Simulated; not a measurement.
# Ge3Bi: candidate structures

2 trial structures of Ge3Bi are relaxed, then compared.

Computed with an electronic-structure code (DFT PBE, scalar-relativistic, plane waves, PAW, unless a step's input says otherwise).

## Step 1: The structure to begin with

Symmetry: Fm-3m, No. 225, cubic system. The conventional cell has a = 7.267 Å, b = 7.267 Å, c = 7.267 Å, α = 90.00°, β = 90.00°, γ = 90.00°. Ge (site symmetry m-3m) is surrounded by 8 Ge at 3.15 Å. Ge (site symmetry -43m) has 4 Ge at 3.15 Å and 4 Bi at 3.15 Å as nearest neighbours. Bi (site symmetry m-3m) has 8 Ge at 3.15 Å as nearest neighbours.

Coordinates:

```cif
data_structure
_symmetry_space_group_name_H-M 'P 1'
_symmetry_Int_Tables_number 1
_cell_length_a 5.1387
_cell_length_b 5.1387
_cell_length_c 5.1387
_cell_angle_alpha 60.000
_cell_angle_beta 60.000
_cell_angle_gamma 60.000
_cell_volume 95.95
loop_
_atom_site_label
_atom_site_type_symbol
_atom_site_fract_x
_atom_site_fract_y
_atom_site_fract_z
_atom_site_occupancy
Ge1 Ge 0.50000 0.50000 0.50000 1
Ge2 Ge 0.25000 0.25000 0.25000 1
Ge3 Ge 0.75000 0.75000 0.75000 1
Bi1 Bi 0.00000 0.00000 0.00000 1
```

This is candidate A: BiF3 (D0_3) type (Fm-3m, No. 225).

## Step 2: Quick check of gap, pressure and forces (candidate A)

input.yaml

```yaml
crystal:
  lattice:
    - [0.0, 3.6335998776, 3.6335998776]
    - [3.6335998776, 0.0, 3.6335998776]
    - [3.6335998776, 3.6335998776, 0.0]
  atoms:
    - { symbol: Ge, position: [0.5, 0.5, 0.5] }
    - { symbol: Ge, position: [0.25, 0.25, 0.25] }
    - { symbol: Ge, position: [0.75, 0.75, 0.75] }
    - { symbol: Bi, position: [0.0, 0.0, 0.0] }
basis:
  ecutwfc: 420
kpoints:
  mp_grid: { grid: [4, 4, 4] }
hamiltonian:
  xc: pbe
scf:
  occupations: { method: gaussian, width: 0.1 }
  lower_state_search: "off"
output:
  forces: true
  stress: true
  eigenvalues: true
```

Launch:

```console
$ dft run input.yaml --threads 1 --pin off --max-ram 2560MiB --backend cpu --events-out ev --progress --plain --runs-dir out
```

Output, shortened:

```text
Warning: RAYON_NUM_THREADS=1 ignored (pool sized by the plan → 1); use --threads N
[...]
Pseudopotentials: kind: paw
Pseudopotential: Ge, paw, valence charge 14, recommended cutoff 420 eV (normal), Ge.paw
Pseudopotential: Bi, paw, valence charge 15, recommended cutoff 420 eV (normal), Bi.paw
Functional definition: PBE
[...]
Crystal: 4 atoms, lattice volume = 95.949 Å³
Basis set: ecut = 420 eV, 1893 PW (Γ), exchange–correlation on 72×72×72 points (8 copies of the dense FFT grid, shifted against one another)
Bands: 35, of which v1, the nominal top of the filled ones, is band 29 counted from 1 (28 counted from 0)
Symmetry: 48 space group operations
Space group: Fm-3m (ITA 225), of the structure as read, at distance tolerance 4.6e-5 Å
[...]
SCF converged after 6 iterations
Free energy (F): -25279.772528 eV
[...]
E sigma→0 (E₀):  -25279.767552 eV
Entropy (-TS):   -0.009953 eV (-2.488 meV/atom)
Fermi energy:    10.164319 eV
[...]
--- Forces (eV/Å), atoms counted from 1 ---
  atom   1  Ge     0.00000000    -0.00000000     0.00000000
  atom   2  Ge     0.00000000     0.00000000    -0.00000000
  atom   3  Ge     0.00000000    -0.00000000     0.00000000
  atom   4  Bi    -0.00000000    -0.00000000    -0.00000000
[...]
--- Stress (GPa, compression-positive) ---
       -3.890453      -0.000000       0.000000
        0.000000      -3.890453       0.000000
        0.000000       0.000000      -3.890453
  P = ⅓ Tr σ = -3.8905 GPa (-38.905 kbar)
--- Band table (eV; the first three rows and the last of 8) ---
[...]
```

Wall time 0.99 s (1 thread of Intel Xeon 6975P-C (Granite Rapids), shared host); peak memory 0.38 GiB.

From the probe: pressure -3.9 GPa, largest force 0.00 eV/Å, gap on this mesh none (metal). By this gap the next run takes a mesh of 12×12×12.

## Step 3: Full relaxation (candidate A)

input.yaml: that of step 2 with these lines changed.

```diff
@@ -13,3 +13,3 @@
 kpoints:
-  mp_grid: { grid: [4, 4, 4] }
+  mp_grid: { grid: [12, 12, 12] }
 hamiltonian:
@@ -18,3 +18,2 @@
   occupations: { method: gaussian, width: 0.1 }
-  lower_state_search: "off"
 output:
@@ -23 +22,6 @@
   eigenvalues: true
+relax:
+  adjacent_minimum: "off"
+  f_tol: 0.01
+  max_steps: 80
+  cell: { stress_tol: 0.05 }
```

Launch:

```console
$ dft run input.yaml --threads 1 --pin off --max-ram 2560MiB --backend cpu --events-out ev --progress --plain --runs-dir out
```

Output:

```text
Warning: RAYON_NUM_THREADS=1 ignored (pool sized by the plan → 1); use --threads N
Engine: dft, x86_64-unknown-linux-gnu
Pseudopotentials: kind: paw
Pseudopotential: Ge, paw, valence charge 14, recommended cutoff 420 eV (normal), Ge.paw
Pseudopotential: Bi, paw, valence charge 15, recommended cutoff 420 eV (normal), Bi.paw
Functional definition: PBE
  parameter kappa = 0.804
  parameter beta = 0.06672455060314922
  exchange = pbe_x(kappa = kappa, mu = beta*pi^2/3)
  correlation = pbe_c(beta = beta)
Crystal: 4 atoms, lattice volume = 95.949 Å³
Basis set: ecut = 420 eV, 1893 PW (Γ), exchange–correlation on 72×72×72 points (8 copies of the dense FFT grid, shifted against one another)
Bands: 35, of which v1, the nominal top of the filled ones, is band 29 counted from 1 (28 counted from 0)
Symmetry: 48 space group operations
Space group: Fm-3m (ITA 225), of the structure as read, at distance tolerance 4.6e-5 Å
k-points: 72 of 1728
Non-local potential: Ge, projectors of the file, l = 0: 2, l = 1: 2, l = 2: 3, l = 3: 1
Non-local potential: Bi, projectors of the file, l = 0: 2, l = 1: 2, l = 2: 2, l = 3: 2
PAW form: soft (Blöchl's): semilocal exchange-correlation on the pseudo side does not see the compensation charge
PAW one-centre angular grid: Ge, 590 points (default); XC on 64 Gauss nodes
PAW one-centre angular grid: Bi, 590 points (default); XC on 64 Gauss nodes
Initial density: superposition of atomic densities (neutral atoms: chi_scale 0, normalization atom), corrected by the library's trained network
Initial wavefunctions: pseudopotential atomic-orbital guess
Functional: x = pbe(κ = 0.804, μ = 0.2195149727645171), c = pbe(β = 0.06672455060314922)
SCF iter   1: F=—  HF=-25280.030152 eV  |F-HF|=—  |Δ(HF+E_count)|=         —  Δρ=8.00e-4  dr2=5.78e-4  ethr=1.77e-3  ⟨swp⟩=7.5  Hψ=10108  notcnv=0
preconditioner: auto → Kerker (q_TF=auto, 2.501 Å⁻¹)  [metal: Δε(μ)=0.011 eV  Ē_g=21.271 eV  σ=0.100 eV  W_gap=0.06  n_scr=26 (ndim 8)  ℏωp=28.6 eV  f_vac=0.000  D(μ)=2.54/eV (n_scr^D=14)]
SCF iter   2: F=—  HF=-25280.028391 eV  |F-HF|=—  |Δ(HF+E_count)|=   1.76e-3  Δρ=5.64e-4  dr2=2.06e-4  ethr=1.01e-6  ⟨swp⟩=2.5  Hψ=5226  notcnv=0
SCF iter   3: F=—  HF=-25280.028370 eV  |F-HF|=—  |Δ(HF+E_count)|=   2.03e-5  Δρ=3.44e-4  dr2=1.04e-4  ethr=3.62e-7  ⟨swp⟩=2.0  Hψ=3501  notcnv=0
SCF iter   4: F=—  HF=-25280.028421 eV  |F-HF|=—  |Δ(HF+E_count)|=   5.04e-5  Δρ=1.30e-4  dr2=8.18e-6  ethr=1.83e-7  ⟨swp⟩=2.0  Hψ=4493  notcnv=0
SCF iter   5: F=—  HF=-25280.028422 eV  |F-HF|=—  |Δ(HF+E_count)|=   1.50e-6  Δρ=6.54e-5  dr2=1.96e-6  ethr=1.44e-8  ⟨swp⟩=2.0  Hψ=4131  notcnv=0
SCF iter   6: F=-25280.028420 eV  HF=-25280.028420 eV  |F-HF|=7.92e-8  |Δ(HF+E_count)|=   2.09e-6  Δρ=1.13e-5  dr2=6.24e-8  ethr=1.75e-10  ⟨swp⟩=6.8  Hψ=13085  notcnv=0
SCF 1 converged in 6 iterations: F = -25280.028420 eV  dr2 = 6.24e-8
relax step   1: F+E_penalty+E_count = -25280.02842018 eV  Δ(F+E_penalty+E_count) = +0.000e0 eV  max|allowed force component| = 2.313e-18 eV/Å  Δτ_max = 0.0000 Å  P = -2.695 GPa  Ω = 95.949 Å³  (6 SCF iters, dr2 threshold 1.00e-7 eV, accepted)
Crystal: 4 atoms, lattice volume = 89.790 Å³
Basis set: ecut = 420 eV, 1807 PW (Γ), exchange–correlation on 72×72×72 points (8 copies of the dense FFT grid, shifted against one another)
Initial density: handed on by an earlier stage of this run
Initial wavefunctions: those handed on with the density
iter 1 solved again at ethr=4.81e-6 eV; its pass at ethr=3.10e-3 eV (dr2=2.74e-3 eV) is discarded
SCF iter   1: F=—  HF=-25280.069681 eV  |F-HF|=—  |Δ(HF+E_count)|=         —  Δρ=1.24e-3  dr2=3.10e-3  ethr=4.81e-6  ⟨swp⟩=2.0  Hψ=13303  notcnv=0
preconditioner: auto → Kerker (q_TF=auto, 2.529 Å⁻¹)  [metal: Δε(μ)=0.009 eV  Ē_g=21.464 eV  σ=0.100 eV  W_gap=0.05  n_scr=26 (ndim 8)  ℏωp=29.6 eV  f_vac=0.000  D(μ)=2.67/eV (n_scr^D=14)]
SCF iter   2: F=—  HF=-25280.069359 eV  |F-HF|=—  |Δ(HF+E_count)|=   3.22e-4  Δρ=8.19e-4  dr2=1.38e-3  ethr=4.81e-6  ⟨swp⟩=1.0  Hψ=2522  notcnv=0
SCF iter   3: F=—  HF=-25280.069057 eV  |F-HF|=—  |Δ(HF+E_count)|=   3.02e-4  Δρ=7.72e-5  dr2=3.46e-6  ethr=2.42e-6  ⟨swp⟩=2.0  Hψ=3075  notcnv=0
SCF iter   4: F=—  HF=-25280.069055 eV  |F-HF|=—  |Δ(HF+E_count)|=   1.45e-6  Δρ=3.11e-5  dr2=4.86e-7  ethr=7.02e-10  ⟨swp⟩=8.1  Hψ=12295  notcnv=0
SCF iter   5: F=-25280.069055 eV  HF=-25280.069055 eV  |F-HF|=4.66e-9  |Δ(HF+E_count)|=   3.42e-7  Δρ=1.11e-5  dr2=7.26e-8  ethr=7.02e-10  ⟨swp⟩=4.8  Hψ=9757  notcnv=0
SCF 2 converged in 5 iterations: F = -25280.069055 eV  dr2 = 7.26e-8
relax step   2: F+E_penalty+E_count = -25280.06905511 eV  Δ(F+E_penalty+E_count) = -4.063e-2 eV  max|allowed force component| = 2.342e-17 eV/Å  Δτ_max = 0.0000 Å  P = +0.855 GPa  Ω = 89.790 Å³  energy of the carried Pulay correction = +1.168e-3 eV  (5 SCF iters, dr2 threshold 4.00e-7 eV, accepted)
Crystal: 4 atoms, lattice volume = 91.200 Å³
iter 1 solved again at ethr=3.58e-7 eV; its pass at ethr=3.10e-3 eV (dr2=2.04e-4 eV) is discarded
SCF iter   1: F=—  HF=-25280.072197 eV  |F-HF|=—  |Δ(HF+E_count)|=         —  Δρ=3.02e-4  dr2=1.91e-4  ethr=3.58e-7  ⟨swp⟩=2.2  Hψ=13832  notcnv=0
preconditioner: auto → Kerker (q_TF=auto, 2.523 Å⁻¹)  [metal: Δε(μ)=0.019 eV  Ē_g=21.427 eV  σ=0.100 eV  W_gap=0.10  n_scr=26 (ndim 8)  ℏωp=29.4 eV  f_vac=0.000  D(μ)=2.62/eV (n_scr^D=14)]
SCF iter   2: F=—  HF=-25280.072179 eV  |F-HF|=—  |Δ(HF+E_count)|=   1.73e-5  Δρ=2.00e-4  dr2=8.40e-5  ethr=3.35e-7  ⟨swp⟩=1.0  Hψ=2522  notcnv=0
SCF iter   3: F=-25280.072161 eV  HF=-25280.072161 eV  |F-HF|=1.60e-7  |Δ(HF+E_count)|=   1.86e-5  Δρ=1.86e-5  dr2=2.39e-7  ethr=7.02e-10  ⟨swp⟩=6.4  Hψ=12872  notcnv=0
SCF 3 converged in 3 iterations: F = -25280.072161 eV  dr2 = 2.39e-7
relax step   3: F+E_penalty+E_count = -25280.07216090 eV  Δ(F+E_penalty+E_count) = -3.106e-3 eV  max|allowed force component| = 4.828e-17 eV/Å  Δτ_max = 0.0000 Å  P = -0.074 GPa  Ω = 91.200 Å³  energy of the carried Pulay correction = +8.941e-4 eV  (3 SCF iters, dr2 threshold 4.00e-7 eV, accepted)
Crystal: 4 atoms, lattice volume = 91.086 Å³
iter 1 solved again at ethr=1.30e-9 eV; its pass at ethr=3.10e-3 eV (dr2=7.40e-7 eV) is discarded
SCF iter   1: F=—  HF=-25280.072207 eV  |F-HF|=—  |Δ(HF+E_count)|=         —  Δρ=2.46e-5  dr2=6.84e-7  ethr=1.30e-9  ⟨swp⟩=3.0  Hψ=12771  notcnv=0
preconditioner: auto → Kerker (q_TF=auto, 2.523 Å⁻¹)  [metal: Δε(μ)=0.022 eV  Ē_g=21.427 eV  σ=0.100 eV  W_gap=0.12  n_scr=26 (ndim 8)  ℏωp=29.4 eV  f_vac=0.000  D(μ)=2.63/eV (n_scr^D=14)]
SCF iter   2: F=—  HF=-25280.072210 eV  |F-HF|=—  |Δ(HF+E_count)|=   3.07e-6  Δρ=1.47e-5  dr2=2.61e-7  ethr=1.20e-9  ⟨swp⟩=1.8  Hψ=2973  notcnv=0
SCF iter   3: F=-25280.072210 eV  HF=-25280.072210 eV  |F-HF|=1.92e-8  |Δ(HF+E_count)|=   8.39e-8  Δρ=2.92e-6  dr2=1.25e-8  ethr=2.41e-11  ⟨swp⟩=4.0  Hψ=11217  notcnv=0
SCF 4 converged in 3 iterations: F = -25280.072210 eV  dr2 = 1.25e-8
relax step   4: F+E_penalty+E_count = -25280.07221024 eV  Δ(F+E_penalty+E_count) = -4.934e-5 eV  max|allowed force component| = 5.291e-17 eV/Å  Δτ_max = 0.0000 Å  P = -0.002 GPa  Ω = 91.086 Å³  energy of the carried Pulay correction = +9.161e-4 eV  (3 SCF iters, dr2 threshold 1.37e-8 eV, accepted)
Initial wavefunctions: pseudopotential atomic-orbital guess (no wavefunctions were taken with the density)
iter 1 solved again at ethr=7.60e-8 eV; its pass at ethr=3.10e-3 eV (dr2=4.33e-5 eV) is discarded
SCF iter   1: F=—  HF=-25280.071224 eV  |F-HF|=—  |Δ(HF+E_count)|=         —  Δρ=4.91e-5  dr2=4.45e-7  ethr=7.60e-8  ⟨swp⟩=3.7  Hψ=17217  notcnv=0
preconditioner: auto → Kerker (q_TF=auto, 2.523 Å⁻¹)  [metal: Δε(μ)=0.022 eV  Ē_g=21.428 eV  σ=0.100 eV  W_gap=0.12  n_scr=26 (ndim 8)  ℏωp=29.4 eV  f_vac=0.000  D(μ)=2.63/eV (n_scr^D=14)]
SCF iter   2: F=—  HF=-25280.071239 eV  |F-HF|=—  |Δ(HF+E_count)|=   1.54e-5  Δρ=3.22e-5  dr2=3.02e-7  ethr=7.80e-10  ⟨swp⟩=2.0  Hψ=4589  notcnv=0
SCF iter   3: F=—  HF=-25280.071239 eV  |F-HF|=—  |Δ(HF+E_count)|=   1.53e-7  Δρ=1.17e-5  dr2=4.52e-8  ethr=5.29e-10  ⟨swp⟩=2.8  Hψ=4471  notcnv=0
SCF iter   4: F=—  HF=-25280.071239 eV  |F-HF|=—  |Δ(HF+E_count)|=   5.16e-9  Δρ=1.72e-6  dr2=2.14e-9  ethr=7.93e-11  ⟨swp⟩=2.3  Hψ=4389  notcnv=0
SCF iter   5: F=—  HF=-25280.071239 eV  |F-HF|=—  |Δ(HF+E_count)|=  2.18e-11  Δρ=3.03e-7  dr2=8.40e-11  ethr=3.75e-12  ⟨swp⟩=2.0  Hψ=4591  notcnv=0
SCF iter   6: F=-25280.071239 eV  HF=-25280.071239 eV  |F-HF|=7.28e-12  |Δ(HF+E_count)|=  5.09e-11  Δρ=7.60e-8  dr2=5.30e-12  ethr=1.00e-12  ⟨swp⟩=4.6  Hψ=9187  notcnv=0
SCF 5 converged in 6 iterations: F = -25280.071239 eV  dr2 = 5.30e-12
relax step   5: F+E_penalty+E_count = -25280.07123939 eV  Δ(F+E_penalty+E_count) = +9.709e-4 eV  max|allowed force component| = 4.510e-17 eV/Å  Δτ_max = 0.0000 Å  P = +0.002 GPa  Ω = 91.086 Å³  stress off target by 2.08e-3 GPa  SCF on the basis re-selected at this cell (its energy is not comparable with the rows above)  (6 SCF iters)
basis re-selected at this cell: Δ(F+E_penalty+E_count) = +9.709e-4 eV, ΔP = +0.004 GPa vs the last step (what re-selecting the basis moved, of the pressure what is left beyond the Pulay correction that the steps carried, after the strain that the cell walked since its last selection, with what the two solves' SCF thresholds leave and, on support functions, any second-order correction that the steps lacked; it is no measure of the basis error at this ecutwfc). This SCF's stress stands 2.08e-3 GPa from its target on what of the cell is left free (relax.cell.stress_tol is 5.00e-2 GPa) and its largest allowed force component is 4.51e-17 eV/Å (relax.f_tol is 1.00e-2 eV/Å): within both
SCF converged after 6 iterations
Free energy (F): -25280.071239 eV
Harris-Foulkes:  -25280.071239 eV  (|F-HF|=7.28e-12)
Internal energy: -25280.058089 eV  (E = F + TS)
E sigma→0 (E₀):  -25280.064664 eV
Entropy (-TS):   -0.013150 eV (-3.288 meV/atom)
Fermi energy:    10.716643 eV
--- Per-component energies (eV) ---
  E_band       = -447.667565
  E_kinetic    = 630.395782
  E_local      = -7985.432242  (includes V_loc(G=0)·N_el)
  E_nonlocal   = 1803.712280
  E_hartree    = 3320.714515
  E_xc         = -377.218874
  E_vxc        = -336.524171  (∫ρ·V_xc dr)
  E_paw        = -16709.884526  (= ΣΔE_a)
  E_vpaw       = -1201.248847  (= ΣTr[D̂ρ^β])
  E_aug_tail   = 0.000501  (compensation charges beyond the density's cutoff)
  E_ewald      = -5962.345524
  E_smearing   = -0.013150  (= −TS)
  E_closure    = -0.000000  (closes the sum)
  Σ components = -25280.071239   (vs F -25280.071239, Δ=0.00e0)
--- Forces (eV/Å), atoms counted from 1 ---
  atom   1  Ge     0.00000000    -0.00000000     0.00000000
  atom   2  Ge    -0.00000000    -0.00000000    -0.00000000
  atom   3  Ge     0.00000000     0.00000000     0.00000000
  atom   4  Bi    -0.00000000     0.00000000     0.00000000
  max |Σ_I F_I| component: 1.27e-17 eV/Å
--- Stress (GPa, compression-positive) ---
        0.002078      -0.000000      -0.000000
       -0.000000       0.002078      -0.000000
       -0.000000      -0.000000       0.002078
  P = ⅓ Tr σ = 0.0021 GPa (0.021 kbar)
--- Band table (eV; the first three rows and the last of 72) ---
  k-point 0: bands = ["-13.9515", "-13.9515", "-13.9486", "-13.9486", "-13.9486", "-13.9354", "-13.9354", "-13.9354", "-13.9104", "-13.9104", "-13.9065", "-13.9065", "-13.8991", "-13.8991", "-13.8991", "-12.2034", "-12.2034", "-12.2034", "-12.1853", "-12.1853", "-2.3822", "3.1407", "4.4013", "6.4931", "8.6714", "8.6714", "8.6714", "9.1485", "9.1485", "9.1485", "10.0090", "10.0090", "10.0090", "14.9870", "14.9870"]
  k-point 1: bands = ["-13.9507", "-13.9507", "-13.9492", "-13.9492", "-13.9491", "-13.9351", "-13.9351", "-13.9346", "-13.9111", "-13.9111", "-13.9067", "-13.9067", "-13.8994", "-13.8986", "-13.8986", "-12.2035", "-12.2031", "-12.2031", "-12.1854", "-12.1854", "-2.3267", "3.0454", "4.3128", "6.2915", "8.1107", "8.4051", "8.4051", "9.4963", "9.4963", "9.9076", "9.9076", "10.0779", "10.3871", "15.2361", "15.2361"]
  k-point 2: bands = ["-13.9509", "-13.9509", "-13.9504", "-13.9483", "-13.9483", "-13.9344", "-13.9344", "-13.9319", "-13.9129", "-13.9129", "-13.9073", "-13.9073", "-13.9007", "-13.8974", "-13.8974", "-12.2039", "-12.2024", "-12.2024", "-12.1857", "-12.1857", "-2.1619", "2.7493", "4.0657", "5.8402", "7.9161", "8.0917", "8.0917", "9.4838", "9.4838", "10.2433", "10.2433", "11.1216", "11.6064", "15.9117", "15.9117"]
  k-point 71: bands = ["-13.9569", "-13.9515", "-13.9515", "-13.9414", "-13.9365", "-13.9315", "-13.9315", "-13.9302", "-13.9167", "-13.9167", "-13.9165", "-13.9126", "-13.9000", "-13.9000", "-13.8897", "-12.2029", "-12.2029", "-12.1962", "-12.1883", "-12.1866", "-0.4240", "2.0093", "2.0093", "2.1912", "8.0854", "8.3570", "8.3570", "8.3680", "13.3279", "13.4861", "13.5086", "13.5086", "14.9036", "14.9036", "14.9231"]
--- Relaxed structure (4 steps of the walk, 4 accepted, 1 SCFs on fresh bases) ---
  F+E_penalty+E_count = -25280.07123939 eV   max|allowed force component| = 4.510e-17 eV/Å   (the final SCF, on the basis selected at the relaxed cell)
  cell:  # Å, volume = 91.0861 Å³
    - [8.216287403044136e-34, 3.5711442138407117, 3.5711442138407117]
    - [3.5711442138407117, 1.7483495287872993e-33, 3.5711442138407117]
    - [3.5711442138407117, 3.5711442138407117, 1.5923037602798717e-33]
  atoms:
    - { symbol: Ge, position: [0.5, 0.5, 0.5] }
    - { symbol: Ge, position: [0.25, 0.25, 0.25] }
    - { symbol: Ge, position: [0.7499999999999999, 0.7499999999999999, 0.7499999999999999] }
    - { symbol: Bi, position: [-1.1534096580000747e-35, -5.685093228287577e-36, -1.1473708639791329e-36] }
```

Run time: 30 s. Hardware: 1 thread of Intel Xeon 6975P-C (Granite Rapids), shared host; peak memory 0.53 GiB.

The steps of the relaxation:

| step | energy from step 1 (eV/cell) | largest force component (eV/Å) | pressure (GPa) | volume (Å³) |
| --- | --- | --- | --- | --- |
| 1 | 0.0000 | 0.0000 | -2.70 | 95.95 |
| 2 | -0.0406 | 0.0000 | 0.86 | 89.79 |
| 3 | -0.0437 | 0.0000 | -0.07 | 91.20 |
| 4 | -0.0438 | 0.0000 | 0.00 | 91.09 |
| 5 | -0.0428 | 0.0000 | 0.00 | 91.09 |

Step 1 is the start. Step 5 repeats the geometry before it on a plane-wave basis chosen anew for that cell, so its energy need not be comparable with the rows above.

Lengths and angles in the start's conventional setting:

|  | before | after | change |
| --- | --- | --- | --- |
| a (Å) | 7.267 | 7.142 | -1.7 % |
| b (Å) | 7.267 | 7.142 | -1.7 % |
| c (Å) | 7.267 | 7.142 | -1.7 % |
| volume (Å³/atom) | 23.99 | 22.77 | -5.1 % |
| shortest distance (Å) | 3.147 | 3.093 | -1.7 % |
| space group (0.01 Å) | Fm-3m | Fm-3m | same |

Forces and stress were held to the start's 48 operations: a distortion of lower symmetry was not tested.

## Step 4: Candidate B: Cu3Au (L1_2) type (Pm-3m, No. 221)

It takes space group Pm-3m (No. 221, cubic). The conventional cell has a = 4.346 Å, b = 4.346 Å, c = 4.346 Å, α = 90.00°, β = 90.00°, γ = 90.00°. Ge (site symmetry 4/mmm) is surrounded by 8 Ge at 3.07 Å and 4 Bi at 3.07 Å. Around Bi (site symmetry m-3m) lie 12 Ge at 3.07 Å.

```cif
data_structure
_symmetry_space_group_name_H-M 'Pm-3m'
_symmetry_Int_Tables_number 221
_cell_length_a 4.3460
_cell_length_b 4.3460
_cell_length_c 4.3460
_cell_angle_alpha 90.000
_cell_angle_beta 90.000
_cell_angle_gamma 90.000
_cell_volume 82.08
loop_
_atom_site_label
_atom_site_type_symbol
_atom_site_symmetry_multiplicity
_atom_site_Wyckoff_symbol
_atom_site_fract_x
_atom_site_fract_y
_atom_site_fract_z
_atom_site_occupancy
Ge1 Ge 3 c 0.00000 0.50000 0.50000 1
Bi1 Bi 1 a 0.00000 0.00000 0.00000 1
```

## Step 5: A first look at the start (candidate B)

input.yaml

```yaml
crystal:
  lattice:
    - [4.3459751284, 0.0, 0.0]
    - [0.0, 4.3459751284, 0.0]
    - [0.0, 0.0, 4.3459751284]
  atoms:
    - { symbol: Ge, position: [0.0, 0.5, 0.5] }
    - { symbol: Ge, position: [0.5, 0.0, 0.5] }
    - { symbol: Ge, position: [0.5, 0.5, 0.0] }
    - { symbol: Bi, position: [0.0, 0.0, 0.0] }
basis:
  ecutwfc: 420
kpoints:
  mp_grid: { grid: [4, 4, 4] }
hamiltonian:
  xc: pbe
scf:
  occupations: { method: gaussian, width: 0.1 }
  lower_state_search: "off"
output:
  forces: true
  stress: true
  eigenvalues: true
```

Launch:

```console
$ dft run input.yaml --threads 1 --pin off --max-ram 2560MiB --backend cpu --events-out ev --progress --plain --runs-dir out
```

Output, shortened:

```text
Warning: RAYON_NUM_THREADS=1 ignored (pool sized by the plan → 1); use --threads N
[...]
Pseudopotentials: kind: paw
Pseudopotential: Ge, paw, valence charge 14, recommended cutoff 420 eV (normal), Ge.paw
Pseudopotential: Bi, paw, valence charge 15, recommended cutoff 420 eV (normal), Bi.paw
Functional definition: PBE
[...]
Crystal: 4 atoms, lattice volume = 82.085 Å³
[...]
--- Forces (eV/Å), atoms counted from 1 ---
  atom   1  Ge     0.00000000     0.00000000     0.00000000
  atom   2  Ge     0.00000000    -0.00000000     0.00000000
  atom   3  Ge     0.00000000    -0.00000000    -0.00000000
  atom   4  Bi     0.00000000     0.00000000     0.00000000
[...]
--- Stress (GPa, compression-positive) ---
        7.550813       0.000000       0.000000
        0.000000       7.550813       0.000000
        0.000000       0.000000       7.550813
  P = ⅓ Tr σ = 7.5508 GPa (75.508 kbar)
--- Band table (eV; the first three rows and the last of 10) ---
[...]
```

Wall time 1.1 s (1 thread of Intel Xeon 6975P-C (Granite Rapids), shared host); peak memory 0.36 GiB.

Read-out: pressure 7.6 GPa, largest force 0.00 eV/Å, gap on this mesh none (metal). With stress or forces this large, a rough relaxation on a coarse mesh goes ahead of the careful one.

[end of part 1 of 3]
